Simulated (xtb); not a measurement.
# C3H5ClOSi (SMILES C#C[SiH](Cl)OC): GFN2-xTB

Wanted: a geometry optimisation of C3H5ClOSi. 

The calculation is run with xtb 6.7.1.

## Step 1: The system as given

C3H5ClOSi has 11 atoms, charge 0, and is taken as a singlet. As SMILES, `C#C[SiH](Cl)OC`. All atoms were displaced at random from a relaxed shape. The run starts from this shape.

Bond lengths: C1–C2 1.235 Å, C2–Si3 1.795 Å, Si3–Cl4 1.999 Å, Si3–O5 1.627 Å, O5–C6 1.256 Å, C1–H7 1.048 Å, Si3–H8 1.453 Å, C6–H10 1.171 Å, C6–H11 1.149 Å. Some angles: C1–C2–Si3 177.6°, C2–Si3–Cl4 106.6°, C2–Si3–O5 115.0°, Cl4–Si3–O5 110.3°, Si3–O5–C6 126.6°, C2–C1–H7 175.6°, C2–Si3–H8 111.7°, Cl4–Si3–H8 107.1°, O5–Si3–H8 105.9°, O5–C6–H10 119.4°. A long bond or contact: C6–H9 1.315 Å.

## Step 2: A geometry optimisation at GFN2-xTB

detailed.inp reads:

```
$opt
   hessian=lindh-d2
$end
```

struc.xyz reads:

```xyz
11

C     -0.92957000     0.75166000     2.40147000
C     -0.11960000     0.28894000     1.59230000
Si     1.06219000    -0.31687000     0.38485000
Cl     1.00563000    -2.31284000     0.47990000
O      0.80258000     0.18387000    -1.14085000
C     -0.29035000     0.16718000    -1.75868000
H     -1.66631000     1.15903000     3.02607000
H      2.41944000     0.08721000     0.71164000
H     -0.59142000    -1.09135000    -1.99165000
H     -1.27236000     0.47652000    -1.20006000
H     -0.27795000     0.60498000    -2.82046000
```

Launch:

```bash
$ xtb struc.xyz -I detailed.inp -o normal > run.log 2> xtb.err
```

Log:

```text
* xtb version 6.7.1
   ID    Z sym.   atoms
    1    6 C      1, 2, 6
    2   14 Si     3
    3   17 Cl     4
    4    8 O      5
    5    1 H      7-11

           -------------------------------------------------
          |                Calculation Setup                |
           -------------------------------------------------

          program call               : xtb struc.xyz -I detailed.inp -o normal
          coordinate file            : struc.xyz
          omp threads                :                     1

           -------------------------------------------------
          |                 G F N 2 - x T B                 |
           -------------------------------------------------

      * Hamiltonian:
        H0-scaling (s, p, d)           1.850000    2.230000    2.230000
        zeta-weighting                 0.500000
      * Dispersion:
        s8                             2.700000
        a1                             0.520000
        a2                             5.000000
        s9                             5.000000
      * Repulsion:
        kExp                           1.500000    1.000000
        rExp                           1.000000
      * Coulomb:
        alpha                          2.000000
        third order                    shell-resolved
        anisotropic                    true
        a3                             3.000000
        a5                             4.000000
        cn-shift                       1.200000
        cn-exp                         4.000000
        max-rad                        5.000000

          ...................................................
          :                      SETUP                      :
          :.................................................:
          :  # basis functions                  41          :
          :  # atomic orbitals                  39          :
          :  # shells                           19          :
          :  # electrons                        34          :
          :  max. iterations                   250          :
          :  Hamiltonian                  GFN2-xTB          :
          :  restarted?                      false          :
          :  GBSA solvation                  false          :
          :  PC potential                    false          :
          :  electronic temp.          300.0000000     K    :
          :  accuracy                    1.0000000          :
          :  -> integral cutoff          0.2500000E+02      :
          :  -> integral neglect         0.1000000E-07      :
          :  -> SCF convergence          0.1000000E-05 Eh   :
          :  -> wf. convergence          0.1000000E-03 e    :
          :  Broyden damping             0.4000000          :
          :  net charge                          0          :
          :  unpaired electrons                  0          :
          ...................................................

 iter      E             dE          RMSdq      gap      omega  full diag
   1    -19.4155638 -0.194156E+02  0.788E+00    5.56       0.0  T
   2    -19.4932160 -0.776522E-01  0.477E+00    4.96       1.0  T
   3    -19.4924220  0.793998E-03  0.224E+00    4.77       1.0  T
[... 11 lines of this table left out ...]
  15    -19.5019302 -0.188192E-08  0.293E-04    4.65     102.8  T

   *** convergence criteria satisfied after 15 iterations ***

         #    Occupation            Energy/Eh            Energy/eV
      -------------------------------------------------------------
         1        2.0000           -1.0539318             -28.6789
       ...           ...                  ...                  ...
        11        2.0000           -0.4640038             -12.6262
        12        2.0000           -0.4493208             -12.2266
        13        2.0000           -0.4409578             -11.9991
[... 8 lines of this table left out ...]
        22                         -0.1059108              -2.8820
       ...                                ...                  ...
        39                          1.2036386              32.7527
      -------------------------------------------------------------
                  HL-Gap            0.1707800 Eh            4.6472 eV
             Fermi-level           -0.3284930 Eh           -8.9387 eV

 SCC (total)                   0 d,  0 h,  0 min,  0.022 sec
 SCC setup                      ...        0 min,  0.000 sec (  0.627%)
 Dispersion                     ...        0 min,  0.000 sec (  0.379%)
 classical contributions        ...        0 min,  0.000 sec (  0.125%)
 integral evaluation            ...        0 min,  0.003 sec ( 13.709%)
 iterations                     ...        0 min,  0.012 sec ( 57.145%)
 molecular gradient             ...        0 min,  0.006 sec ( 26.832%)
 printout                       ...        0 min,  0.000 sec (  1.047%)

[... 3 lines left out ...]
         :: total energy             -19.284880132847 Eh    ::
[... 39 lines left out ...]
          :   energy convergence         0.5000000E-05 Eh   :
          :   grad. convergence          0.1000000E-02 Eh/α :
[... 26 lines left out ...]
 * total energy  :   -19.2848801 Eh     change       -0.2760672E-09 Eh
[... 16 lines left out ...]
 * total energy  :   -19.3162839 Eh     change       -0.3140380E-01 Eh
[... 16 lines left out ...]
 * total energy  :   -19.3238027 Eh     change       -0.7518728E-02 Eh
[... 16 lines left out ...]
 * total energy  :   -19.3266181 Eh     change       -0.2815436E-02 Eh
[... 16 lines left out ...]
 * total energy  :   -19.3269748 Eh     change       -0.3566703E-03 Eh
[... 16 lines left out ...]
 * total energy  :   -19.3270944 Eh     change       -0.1196149E-03 Eh
[... 16 lines left out ...]
 * total energy  :   -19.3271236 Eh     change       -0.2924925E-04 Eh
[... 18 lines left out ...]
 * total energy  :   -19.3271850 Eh     change       -0.6134242E-04 Eh
[... 16 lines left out ...]
 * total energy  :   -19.3272365 Eh     change       -0.5150404E-04 Eh
[... 16 lines left out ...]
 * total energy  :   -19.3272808 Eh     change       -0.4432114E-04 Eh
[... 16 lines left out ...]
 * total energy  :   -19.3273006 Eh     change       -0.1979590E-04 Eh
[... 18 lines left out ...]
 * total energy  :   -19.3273124 Eh     change       -0.1177970E-04 Eh
[... 18 lines left out ...]
 * total energy  :   -19.3273222 Eh     change       -0.9773820E-05 Eh
[... 16 lines left out ...]
 * total energy  :   -19.3273420 Eh     change       -0.1980975E-04 Eh
[... 18 lines left out ...]
 * total energy  :   -19.3273539 Eh     change       -0.1190500E-04 Eh
[... 16 lines left out ...]
 * total energy  :   -19.3273782 Eh     change       -0.2433656E-04 Eh
[... 18 lines left out ...]
 * total energy  :   -19.3273928 Eh     change       -0.1456045E-04 Eh
[... 16 lines left out ...]
 * total energy  :   -19.3274035 Eh     change       -0.1071404E-04 Eh
[... 18 lines left out ...]
 * total energy  :   -19.3274070 Eh     change       -0.3553015E-05 Eh
[... 4 lines left out ...]
   *** GEOMETRY OPTIMIZATION CONVERGED AFTER 19 ITERATIONS ***
[... 2 lines left out ...]
 total energy gain   :        -0.0425269 Eh      -26.6860 kcal/mol
[... 15 lines left out ...]
 final structure:
[... 36 lines left out ...]
          |                Final Singlepoint                |
[... 18 lines left out ...]
          :  -> SCF convergence          0.1000000E-05 Eh   :
          :  -> wf. convergence          0.1000000E-03 e    :
[... 10 lines left out ...]
   *** convergence criteria satisfied after 3 iterations ***
[... 16 lines left out ...]
 SCC (total)                   0 d,  0 h,  0 min,  0.012 sec
 SCC setup                      ...        0 min,  0.000 sec (  0.933%)
 Dispersion                     ...        0 min,  0.000 sec (  0.541%)
 classical contributions        ...        0 min,  0.000 sec (  0.168%)
 integral evaluation            ...        0 min,  0.003 sec ( 22.563%)
 iterations                     ...        0 min,  0.003 sec ( 26.307%)
 molecular gradient             ...        0 min,  0.006 sec ( 47.595%)
 printout                       ...        0 min,  0.000 sec (  1.648%)

         :::::::::::::::::::::::::::::::::::::::::::::::::::::
         ::                     SUMMARY                     ::
         :::::::::::::::::::::::::::::::::::::::::::::::::::::
         :: total energy             -19.327407031310 Eh    ::
         :: gradient norm              0.000564889974 Eh/a0 ::
         :: HOMO-LUMO gap              5.374805610903 eV    ::
         ::.................................................::
         :: SCC energy               -19.565045549849 Eh    ::
         :: -> isotropic ES            0.040419121373 Eh    ::
         :: -> anisotropic ES         -0.000758416101 Eh    ::
         :: -> anisotropic XC          0.009320381582 Eh    ::
         :: -> dispersion             -0.007653289543 Eh    ::
         :: repulsion energy           0.237638518539 Eh    ::
         :: add. restraining           0.000000000000 Eh    ::
         :: total charge               0.000000000000 e     ::
         :::::::::::::::::::::::::::::::::::::::::::::::::::::

           -------------------------------------------------
          |                Property Printout                |
           -------------------------------------------------

    * Orbital Energies and Occupations

         #    Occupation            Energy/Eh            Energy/eV
      -------------------------------------------------------------
         1        2.0000           -1.0468473             -28.4862
       ...           ...                  ...                  ...
         5        2.0000           -0.6044630             -16.4483
         6        2.0000           -0.5453336             -14.8393
         7        2.0000           -0.5431425             -14.7797
[... 20 lines of this table left out ...]
        28                          0.0570088               1.5513
       ...                                ...                  ...
        39                          1.3450565              36.6008
      -------------------------------------------------------------
                  HL-Gap            0.1975205 Eh            5.3748 eV
             Fermi-level           -0.3210339 Eh           -8.7358 eV

     #   Z          covCN         q      C6AA      α(0)
     1   6 C        1.910    -0.068    32.963     9.272
     2   6 C        1.861    -0.104    34.018     9.421
     3  14 Si       3.423     0.562   103.232    19.899
[... 7 lines of this table left out ...]
    11   1 H        0.924     0.055     2.260     2.351

 Mol. C6AA /au·bohr⁶  :       2374.361544
 Mol. C8AA /au·bohr⁸  :      81154.757368
 Mol. α(0) /au        :         79.422503

Wiberg/Mayer (AO) data.
largest (>0.10) Wiberg bond orders for each atom

 ---------------------------------------------------------------------------
     #   Z sym  total        # sym  WBO       # sym  WBO       # sym  WBO
 ---------------------------------------------------------------------------
     1   6 C    3.972 --     2 C    2.921     7 H    0.966
     2   6 C    3.959 --     1 C    2.921     3 Si   0.918
     3  14 Si   4.083 --     5 O    1.163     4 Cl   1.045     2 C    0.918
                             8 H    0.868
     4  17 Cl   1.187 --     3 Si   1.045
     5   8 O    2.299 --     3 Si   1.163     6 C    0.986
     6   6 C    3.941 --     5 O    0.986     9 H    0.983    10 H    0.983
                            11 H    0.980
     7   1 H    0.993 --     1 C    0.966
     8   1 H    0.998 --     3 Si   0.868
     9   1 H    0.998 --     6 C    0.983
    10   1 H    0.998 --     6 C    0.983
    11   1 H    0.997 --     6 C    0.980
 ---------------------------------------------------------------------------

Topologies differ in total number of bonds
Writing topology from bond orders to xtbtopo.mol

molecular dipole:
                 x           y           z       tot (Debye)
 q only:       -0.312       0.671      -0.009
   full:       -0.461       0.583      -0.100       1.907
molecular quadrupole (traceless):
                xx          xy          yy          xz          yz          zz
 q only:        1.726       0.919      -5.985       1.312       2.240       4.260
  q+dip:        2.399      -0.766      -7.147      -3.075       3.927       4.748
   full:        1.725      -0.179      -6.519       0.053       3.029       4.794

           -------------------------------------------------
          |                Geometry Summary                 |
           -------------------------------------------------

      molecular mass/u    :      120.6097527
   center of mass at/Å    :        0.4531143      -0.5998355       0.3271741
  moments of inertia/u·Å² :        0.2165286E+03   0.2487239E+03   0.3928648E+03
rotational constants/cm⁻¹ :        0.7785408E-01   0.6777648E-01   0.4290950E-01

 * 8 selected distances

     #   Z          #   Z                                           value/Å
     1   6 C        2   6 C                                       1.2022571
     3  14 Si       4  17 Cl                                      2.0281775 (max)
     3  14 Si       5   8 O                                       1.6169242
     5   8 O        6   6 C                                       1.3987035
     3  14 Si       8   1 H                                       1.4481451
     6   6 C        9   1 H                                       1.0925928
     6   6 C       10   1 H                                       1.0925844
     6   6 C       11   1 H                                       1.0906216 (min)

 * 6 distinct bonds (by element types)

   Z      Z             #   av. dist./Å        max./Å        min./Å
   1 H    6 C           3     1.0919329     1.0925928     1.0906216
   6 C    6 C           1     1.2022571     1.2022571     1.2022571
   6 C    8 O           1     1.3987035     1.3987035     1.3987035
   1 H   14 Si          1     1.4481451     1.4481451     1.4481451
   8 O   14 Si          1     1.6169242     1.6169242     1.6169242
  14 Si  17 Cl          1     2.0281775     2.0281775     2.0281775

optimized geometry written to: xtbopt.xyz

           -------------------------------------------------
          | TOTAL ENERGY              -19.327407031310 Eh   |
          | GRADIENT NORM               0.000564889974 Eh/α |
          | HOMO-LUMO GAP               5.374805610903 eV   |
           -------------------------------------------------

------------------------------------------------------------------------
------------------------------------------------------------------------
 total:
 * wall-time:     0 d,  0 h,  0 min,  0.371 sec
 *  cpu-time:     0 d,  0 h,  0 min,  0.371 sec
 * ratio c/w:     0.999 speedup
 SCF:
 * wall-time:     0 d,  0 h,  0 min,  0.022 sec
 *  cpu-time:     0 d,  0 h,  0 min,  0.022 sec
 * ratio c/w:     0.996 speedup
 ANC optimizer:
 * wall-time:     0 d,  0 h,  0 min,  0.328 sec
 *  cpu-time:     0 d,  0 h,  0 min,  0.327 sec
 * ratio c/w:     0.999 speedup
```

Standard error:

```text
normal termination of xtb
```

It also wrote xtbopt.xyz:

```text
11
 energy: -19.327407031310 gnorm: 0.000564889974 xtb: 6.7.1
C           -0.91445275778401        0.75117039522977        2.52979698118466
C           -0.13692888861588        0.34259893680281        1.70885366105404
Si           1.04731029341565       -0.30605155092739        0.43673554704879
Cl           0.89179035232245       -2.32640150351397        0.52335400274632
O            0.73130889555442        0.24014212603481       -1.05197491573624
C           -0.36036161304617        0.04009006416143       -1.90321276336121
H           -1.59308265052830        1.11205447857611        3.24868009151984
H            2.40751108373980        0.16531710894711        0.59418135500053
H           -0.52370866969479       -1.02584259366563       -2.07889484864454
H           -1.26767300826463        0.47079478284138       -1.47307339671125
H           -0.13943303709787        0.53445775551158       -2.84991571410050
```

Run time: 0.41 s. Hardware: 1 thread of Intel Xeon at 2.50GHz (Skylake/Cascade Lake), shared host.

The path in brief:

```tsv
step	energy from the first frame kept (eV)
0	0.0000
1	-0.8545
2	-1.0591
3	-1.1357
4	-1.1455
5	-1.1487
6	-1.1495
7	-1.1512
8	-1.1526
9	-1.1538
10	-1.1543
11	-1.1546
12	-1.1549
13	-1.1554
14	-1.1558
15	-1.1564
16	-1.1568
17	-1.1571
18	-1.1572
```

After the run. Bond lengths: C1–C2 1.202 Å, C2–Si3 1.855 Å, Si3–Cl4 2.028 Å, Si3–O5 1.617 Å, O5–C6 1.399 Å, C1–H7 1.052 Å, Si3–H8 1.448 Å, C6–H9 1.093 Å, C6–H10 1.093 Å, C6–H11 1.091 Å. Some angles: C1–C2–Si3 179.2°, C2–Si3–Cl4 105.7°, C2–Si3–O5 112.9°, Cl4–Si3–O5 111.2°, Si3–O5–C6 131.6°, C2–C1–H7 179.8°, C2–Si3–H8 114.3°, Cl4–Si3–H8 113.1°, O5–Si3–H8 100.0°, O5–C6–H9 110.7°.

## Step 3: Outcome

Level: GFN2-xTB.

```
                      quantity          value
       total energy at the end   -19.32741 Eh
                 dipole moment         1.91 D
                   HOMO energy      -11.42 eV
                   LUMO energy       -6.05 eV
                 HOMO–LUMO gap        5.37 eV
             dispersion energy  -20.09 kJ/mol
mean polarisability (D4 model)     79.4 bohr³
```

At the final geometry: Bond lengths: C1–C2 1.202 Å, C2–Si3 1.855 Å, Si3–Cl4 2.028 Å, Si3–O5 1.617 Å, O5–C6 1.399 Å, C1–H7 1.052 Å, Si3–H8 1.448 Å, C6–H9 1.093 Å, C6–H10 1.093 Å, C6–H11 1.091 Å. Some angles: C1–C2–Si3 179.2°, C2–Si3–Cl4 105.7°, C2–Si3–O5 112.9°, Cl4–Si3–O5 111.2°, Si3–O5–C6 131.6°, C2–C1–H7 179.8°, C2–Si3–H8 114.3°, Cl4–Si3–H8 113.1°, O5–Si3–H8 100.0°, O5–C6–H9 110.7°. The optimisation took 19 steps and changed the energy by -1.157 eV. Mulliken charges run from -0.35 on O5 to +0.56 on Si3.
